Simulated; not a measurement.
# FrF (zincblende): a single-point run

Aim: a sound single-point run of FrF (zincblende). The structure is shown as the input types it.

Computed with an electronic-structure code (Kohn-Sham DFT, with the functional, basis and potentials that each input names (as first typed), unless a step's input says otherwise).

1 further run of the same task is left out (set aside as unsound or not needed).

**1. The starting structure**

The structure is cubic, space group F-43m (No. 216). Conventional cell: a = 6.647 Å, b = 6.647 Å, c = 6.647 Å, α = 90.00°, β = 90.00°, γ = 90.00°. Around Fr (site symmetry -43m) lie 4 F at 2.88 Å. F (site symmetry -43m) has 4 Fr at 2.88 Å as nearest neighbours.

As a file:

```xyz
2
Lattice="0.0000 3.3236 3.3236 3.3236 0.0000 3.3236 3.3236 3.3236 0.0000" Properties=species:S:1:pos:R:3 pbc="T T T"
Fr    0.0000    0.0000    0.0000
F     1.6618    1.6618    1.6618
```

**2. The calculation**

The input, input.yaml:

```yaml
crystal:
  lattice:
    - [0.0, 3.3235543836, 3.3235543836]
    - [3.3235543836, 0.0, 3.3235543836]
    - [3.3235543836, 3.3235543836, 0.0]
  atoms:
    - { symbol: Fr, position: [0.0, 0.0, 0.0] }
    - { symbol: F, position: [0.25, 0.25, 0.25] }
basis:
  ecutwfc: 600
  ecutrho_ratio: 5
kpoints:
  mp_grid: { grid: [6, 6, 6] }
hamiltonian:
  xc: pbesol
  hubbard: { sites: [{ species: Fr, l: f, u_eff: 30.0 }] }
scf:
  occupations: { method: gaussian, width: 0.05 }
  max_iter: 50
output:
  forces: true
  stress: true
```

Run with:

```console
> dft run input.yaml --threads 4 --pin off --max-ram 4096MiB --backend cpu --events-out ev --progress --plain --runs-dir out
```

The program printed:

```text
Error: inconsistent input (hamiltonian.hubbard.sites[].l, hamiltonian.hubbard.sites[].shell): the file of Fr doesn't list 5f, and it can't be added: PBE doesn't bind the shell 5f of the free atom, whose level lies at +0.81 eV. Type an atom or ion with it (hamiltonian.pseudopotentials.projection_atoms), take another file or name another shell
```

Wall time 0.2 s (4 threads of Arm Neoverse V1, shared host); peak memory 0.081 GiB.

**3. Diagnosis**

Nothing was computed: the input was turned down at the start. It says: «inconsistent input (hamiltonian.hubbard.sites[].l, hamiltonian.hubbard.sites[].shell): the file of Fr doesn't list 5f, and it can't be added: PBE doesn't bind the shell 5f of the free atom, whose level lies at +0.81 eV ...»

In the input, hamiltonian.hubbard.sites is [{species: Fr, l: f, u_eff: 30.0}]. U was placed on a shell that is absent, full or empty, where it has nothing to correct.

Fix: delete hamiltonian.hubbard.sites.

**4. Again, with the input mended**

Level of this run: DFT PBEsol, scalar-relativistic, plane waves, PAW.

Other changes include scf.max_iter, output requests.

input.yaml, as its differences from that of step 2:

```diff
@@ -15,6 +15,4 @@
   xc: pbesol
-  hubbard: { sites: [{ species: Fr, l: f, u_eff: 30.0 }] }
 scf:
   occupations: { method: gaussian, width: 0.05 }
-  max_iter: 50
 output:
@@ -22 +20,2 @@
   stress: true
+  eigenvalues: true
```

Run with:

```console
> dft run input.yaml --threads 4 --pin off --max-ram 4096MiB --backend cpu --events-out ev --progress --plain --runs-dir out
```

Excerpt of the output:

```text
[...]
Basis set: ecut = 600 eV, 2445 PW (Γ), exchange–correlation on 90×90×90 points (8 copies of the dense FFT grid, shifted against one another)
[...]
k-points: 16 of 216 (time reversal used)
[...]
SCF iter   1: F=—  HF=-15356.762110 eV  |F-HF|=—  |Δ(HF+E_count)|=         —  Δρ=2.89e-1  dr2=6.26e1  ethr=3.10e-3  ⟨swp⟩=6.4  Hψ=1630  notcnv=0
preconditioner: auto → LDOS  [insulator: Δε(μ)=0.067 eV  Ē_g=8.983 eV  σ=0.050 eV  W_gap=0.64  n_scr=14 (ndim 8)  ℏωp=15.0 eV  f_vac=0.133  D(μ)=1.60/eV (n_scr^D=14)  ε∞_Penn≈3.8  β→1.0]
SCF iter   2: F=—  HF=-15347.994224 eV  |F-HF|=—  |Δ(HF+E_count)|=    8.77e0  Δρ=9.72e-2  dr2=2.45e0  ethr=3.10e-3  ⟨swp⟩=4.4  Hψ=955  notcnv=0
[...]
SCF iter   9: F=—  HF=-15347.397381 eV  |F-HF|=—  |Δ(HF+E_count)|=   8.46e-6  Δρ=9.38e-6  dr2=1.18e-7  ethr=1.92e-8  ⟨swp⟩=2.0  Hψ=370  notcnv=0
SCF iter  10: F=-15347.397381 eV  HF=-15347.397381 eV  |F-HF|=1.40e-10  |Δ(HF+E_count)|=   2.14e-8  Δρ=8.14e-7  dr2=2.72e-10  ethr=3.85e-10  ⟨swp⟩=7.2  Hψ=1483  notcnv=0
[...]
SCF converged after 10 iterations
Free energy (F): -15347.397381 eV
[...]
E sigma→0 (E₀):  -15347.397381 eV
Fermi energy:    4.658121 eV
[...]
  P = ⅓ Tr σ = 0.0169 GPa (0.169 kbar)
[...]
```

It took 1.7 s on 4 threads of Arm Neoverse V1, shared host; peak memory 0.47 GiB.

**5. Results**

| quantity | value |
| --- | --- |
| first try | refused |
| cause | U on a missing shell |
| second try | converged, 10 SCF cycles |
| energy (zero set by the potentials) | -15347.3974 eV |
| pressure | 0.02 GPa |
| gap on the mesh | 4.06 eV |
| largest force | 0.000 eV/Å |

In words: The mended input goes through in 10 SCF cycles. The gap of the reference lacks spin-orbit coupling, though the cell holds Fr.

The gaps are Kohn-Sham values of a semilocal functional, not quasiparticle or optical gaps. Such gaps usually fall short of the measured ones.
